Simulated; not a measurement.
This script drives the program's Python interface.

`c4h5fse.py`:
```python
import itertools

import dft as az
from ase.data import atomic_numbers, covalent_radii
import numpy as np

GEOMETRY = """
F     2.04480    1.12380   -0.71240
C     1.05170    0.34120   -0.21540
C     1.28910   -0.56630    0.72120
Se   -0.23490   -1.58290    1.25170
C    -1.26650   -0.23690    0.29120
C    -0.34570    0.42650   -0.73300
H     2.26740   -0.69350    1.17270
H    -1.62420    0.51920    1.02260
H    -2.14130   -0.70350   -0.20890
H    -0.40350   -0.11470   -1.70160
H    -0.63690    1.48720   -0.88820
"""

molecule = az.Crystal.molecule()
for line in GEOMETRY.strip().splitlines():
    symbol, *xyz = line.split()
    molecule = molecule.atom(symbol, [float(v) for v in xyz])

job = molecule.calculation()
job = job.basis(gaussian="def2-SVP").functional("PBE0")
symbols = [site.symbol for site in molecule.cartesian_sites]
start = np.array([site.position_ang for site in molecule.cartesian_sites], dtype=float)
def progress(event):
    if event["event"] == "relax_step":
        row = event["data"]
        print(f"step {row['step']:3d}  E = {row['lagrangian_ev']:.6f} eV  largest force component {row['allowed_force_max_ev_ang']:.4f} eV/A")


data = job.relax(force_tolerance=0.005).session().plan().execute(on_event=progress).report
end = np.array(data["positions_ang"])

print(f"E = {data['free_energy_ev']:.6f} eV = {data['free_energy_ev'] / 27.211386246:.7f} Ha")
print("converged:", data["converged"], " doubts:", data["published_state_doubts"] or "none")

radius = [covalent_radii[atomic_numbers[s]] for s in symbols]
span = lambda where, i, j: np.linalg.norm(where[i] - where[j])
bonded = [(i, j) for i, j in itertools.combinations(range(len(symbols)), 2) if min(span(start, i, j), span(end, i, j)) < 1.2 * (radius[i] + radius[j])]
print("pair        before    after (A)")
for i, j in bonded:
    print(f"{symbols[i]}{i}-{symbols[j]}{j}".ljust(10), f"{span(start, i, j):8.4f} {span(end, i, j):8.4f}")
for first, second in list(itertools.combinations(bonded, 2)):
    shared = set(first) & set(second)
    if shared and symbols[(j := shared.pop())] != "H":
        i, k = sorted((set(first) | set(second)) - {j})
        u, v = end[i] - end[j], end[k] - end[j]
        angle = np.degrees(np.arccos(np.clip(u @ v / np.linalg.norm(u) / np.linalg.norm(v), -1, 1)))
        print(f"final angle {symbols[i]}{i}-{symbols[j]}{j}-{symbols[k]}{k}: {angle:.2f} deg")
```

It is started by `python c4h5fse.py`. Estimate its wall time and peak memory on 1 thread of Arm Neoverse V2 (shared host).

It took about 61 s, with a peak of 0.41 GiB, for 1 run of the engine.

```console
$ python c4h5fse.py
step   1  E = -72266.698810 eV  largest force component 1.1219 eV/A
step   2  E = -72266.769977 eV  largest force component 0.4701 eV/A
step   3  E = -72266.781902 eV  largest force component 0.1679 eV/A
step   4  E = -72266.784166 eV  largest force component 0.0561 eV/A
step   5  E = -72266.784314 eV  largest force component 0.1309 eV/A
step   6  E = -72266.784647 eV  largest force component 0.0122 eV/A
step   7  E = -72266.784672 eV  largest force component 0.0052 eV/A
step   8  E = -72266.784677 eV  largest force component 0.0022 eV/A
E = -72266.784701 eV = -2655.7553536 Ha
converged: True  doubts: none
pair        before    after (A)
F0-C1        1.3586   1.3311
C1-C2        1.3256   1.3346
C1-C5        1.4926   1.4975
C2-Se3       1.9072   1.8971
C2-H6        1.0849   1.0900
Se3-C4       1.9490   1.9760
C4-C5        1.5287   1.5245
C4-H7        1.1111   1.0996
C4-H8        1.1104   1.0973
C5-H9        1.1110   1.1066
C5-H10       1.1108   1.1019
final angle F0-C1-C2: 123.90 deg
final angle F0-C1-C5: 117.29 deg
final angle C2-C1-C5: 118.69 deg
final angle C1-C2-Se3: 112.88 deg
final angle C1-C2-H6: 125.17 deg
final angle C1-C5-C4: 107.14 deg
final angle C1-C5-H9: 108.83 deg
final angle C1-C5-H10: 111.01 deg
final angle Se3-C2-H6: 121.92 deg
final angle C2-Se3-C4: 86.29 deg
final angle Se3-C4-C5: 106.92 deg
final angle Se3-C4-H7: 106.99 deg
final angle Se3-C4-H8: 109.10 deg
final angle C5-C4-H7: 111.18 deg
final angle C5-C4-H8: 113.40 deg
final angle C4-C5-H9: 111.40 deg
final angle C4-C5-H10: 111.57 deg
final angle H7-C4-H8: 109.02 deg
final angle H9-C5-H10: 106.90 deg
```

Total energies depend on the basis set; only differences at equal settings carry meaning. The end point is the stationary point reached from this start; no frequency run checks that it is a minimum, and the basis set is modest.
